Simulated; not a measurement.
**SVWN5/cc-pVDZ run of SiN2H5OF (SMILES N[Si](N)(O)F)**

What is the energy change on altering one bond length of SiN2H5OF at SVWN5/cc-pVDZ? 

Program for the calculation: unnamed code.

122 further runs of the same task are left out: 122 set aside as unsound or not needed. Runs told in other sessions of the task aren't counted.

### 1 The system as given

SiN2H5OF: 10 atoms, total charge 0, spin state singlet. As SMILES, `N[Si](N)(O)F`. Geometry: relaxed at PBE0-D4/def2-TZVP. This is one conformer, not always the lowest.

Bond lengths: N1–Si2 1.685 Å, Si2–N3 1.695 Å, Si2–O4 1.637 Å, Si2–F5 1.605 Å, N1–H6 1.004 Å, N1–H7 1.005 Å, N3–H8 1.005 Å, N3–H9 1.005 Å, O4–H10 0.958 Å. Some angles: N1–Si2–N3 109.0°, N1–Si2–O4 103.8°, N1–Si2–F5 116.8°, N3–Si2–O4 119.6°, N3–Si2–F5 102.6°, O4–Si2–F5 105.7°, Si2–N1–H6 122.0°, Si2–N1–H7 121.9°, Si2–N3–H8 121.3°, Si2–N3–H9 121.7°.

### 2 The energy at SVWN5/cc-pVDZ

Contents of job.yaml:

```yaml
crystal:
  periodic: [false, false, false]
  atoms:
    - {symbol: "N", position_ang: [-0.415800, 1.495400, -0.024800]}
    - {symbol: Si, position_ang: [0.063400, -0.096400, -0.298300]}
    - {symbol: N, position_ang: [-0.488700, -1.065100, 0.977800]}
    - {symbol: O, position_ang: [1.671000, 0.022600, -0.585100]}
    - {symbol: F, position_ang: [-0.553900, -0.827100, -1.586600]}
    - {symbol: H, position_ang: [-1.328300, 1.723100, 0.327300]}
    - {symbol: H, position_ang: [0.046600, 2.272000, -0.464100]}
    - {symbol: H, position_ang: [-0.741200, -2.027100, 0.831100]}
    - {symbol: H, position_ang: [-0.238900, -0.873700, 1.932500]}
    - {symbol: H, position_ang: [2.068800, -0.674900, -1.106900]}
basis:
  gaussian:
    orbitals: cc-pVDZ
hamiltonian:
  xc: {name: SVWN5}
accuracy: high
output: {orbitals: {seedname: orbitals}}
```

Command:

```bash
$ dft run job.yaml --threads 1 --pin off --max-ram 3480MiB --events-out events.jsonl --progress --plain --runs-dir runs
```

Output:

```text
Warning: RAYON_NUM_THREADS=1 ignored (pool sized by the plan → 1); use --threads N
Functional definition: SVWN5
  name "SVWN5"
  exchange = slater_x
  correlation = vwn5_c
2290 factors; integrals over basis functions are off by at most 3.9e-9 eV
mean field evaluation 1: about -15600.9689 eV, gradient 1.0e2 eV
mean field evaluation 2: about -15563.3722 eV, gradient 1.6e2 eV
mean field evaluation 4: about -15619.1656 eV, gradient 1.3e1 eV
mean field evaluation 8: about -15619.4011 eV, gradient 5.5e-1 eV
mean field evaluation 16: about -15619.4016 eV, gradient 1.4e-5 eV
mean field -15619.40164366 eV, -574.0024231939 hartree, gradient 7.6e-8 eV, S^2 0.000000; 0 other end points of the search recorded, 0 dependent functions left out
reference -15619.40164702 eV, -574.0024233171 hartree; 25, 25 occupied and 74, 74 virtual orbitals, 2290 factors
Total energy: -15619.40164702 eV, -574.0024233171 hartree
```

It took 6 s on 1 thread of Arm Neoverse V2, shared host; peak memory 0.27 GiB.

### 3 The distorted shape, same level

Contents of job.yaml:

```yaml
crystal:
  periodic: [false, false, false]
  atoms:
    - {symbol: "N", position_ang: [-0.893180, 2.332434, 0.601386]}
    - {symbol: Si, position_ang: [-0.413980, 0.740634, 0.327886]}
    - {symbol: "N", position_ang: [-0.966080, -0.228066, 1.603986]}
    - {symbol: O, position_ang: [1.193620, 0.859634, 0.041086]}
    - {symbol: F, position_ang: [-1.031280, 0.009934, -0.960414]}
    - {symbol: H, position_ang: [-1.805680, 2.560134, 0.953486]}
    - {symbol: H, position_ang: [-0.430780, 3.109034, 0.162086]}
    - {symbol: H, position_ang: [-1.218580, -1.190066, 1.457286]}
    - {symbol: H, position_ang: [-0.716280, -0.036666, 2.558686]}
    - {symbol: H, position_ang: [2.068800, -0.674900, -1.106900]}
basis:
  gaussian:
    orbitals: cc-pVDZ
hamiltonian:
  xc: {name: SVWN5}
accuracy: high
output:
  orbitals: {seedname: orbitals}
```

Command:

```bash
$ dft run job.yaml --threads 1 --pin off --max-ram 3480MiB --events-out events.jsonl --progress --plain --runs-dir runs
```

Output:

```text
Warning: RAYON_NUM_THREADS=1 ignored (pool sized by the plan → 1); use --threads N
[... 4 set-up lines as earlier in the session ...]
2289 factors; integrals over basis functions are off by at most 3.8e-9 eV
mean field evaluation 1: about -15589.6895 eV, gradient 1.1e2 eV
mean field evaluation 2: about -15501.2557 eV, gradient 2.0e2 eV
mean field evaluation 4: about -15609.9288 eV, gradient 3.3e1 eV
mean field evaluation 8: about -15614.1475 eV, gradient 8.5e0 eV
mean field evaluation 16: about -15614.3631 eV, gradient 2.1e-1 eV
mean field evaluation 32: about -15614.3632 eV, gradient 1.2e-8 eV
mean field -15614.36321605 eV, -573.8172643944 hartree, gradient 1.2e-8 eV, S^2 0.000000; 2 other end points of the search recorded, 0 dependent functions left out
reference -15614.36321949 eV, -573.8172645207 hartree; 25, 25 occupied and 74, 74 virtual orbitals, 2289 factors
Total energy: -15614.36321949 eV, -573.8172645207 hartree
```

Run time: 7.2 s. Hardware: 1 thread of Arm Neoverse V2, shared host; peak memory 0.27 GiB.

### 4 Results

Level: SVWN5/cc-pVDZ.

| quantity | value |
| --- | --- |
| first shape: total energy | -574.00242 Eh |
| first shape: HOMO energy | -5.79 eV |
| first shape: LUMO energy | 0.48 eV |
| first shape: HOMO–LUMO gap | 6.27 eV |
| distorted shape: total energy | -573.81726 Eh |
| distorted shape: HOMO energy | -5.70 eV |
| distorted shape: LUMO energy | -5.36 eV |
| distorted shape: HOMO–LUMO gap | 0.34 eV |
| energy change with the O4–H10 bond stretched from 0.958 to 2.107 Å | 5.038 eV |

In words: One bond (distorted shape) is far stretched, which a spin-restricted single reference describes badly; a broken-symmetry solution may lie lower. With the O4–H10 bond stretched from 0.958 to 2.107 Å the energy rises by 5.04 eV (116 kcal/mol). The first shape isn't relaxed at this level, so the change isn't measured from a minimum. A restricted reference can't describe the breaking bond well at this length.
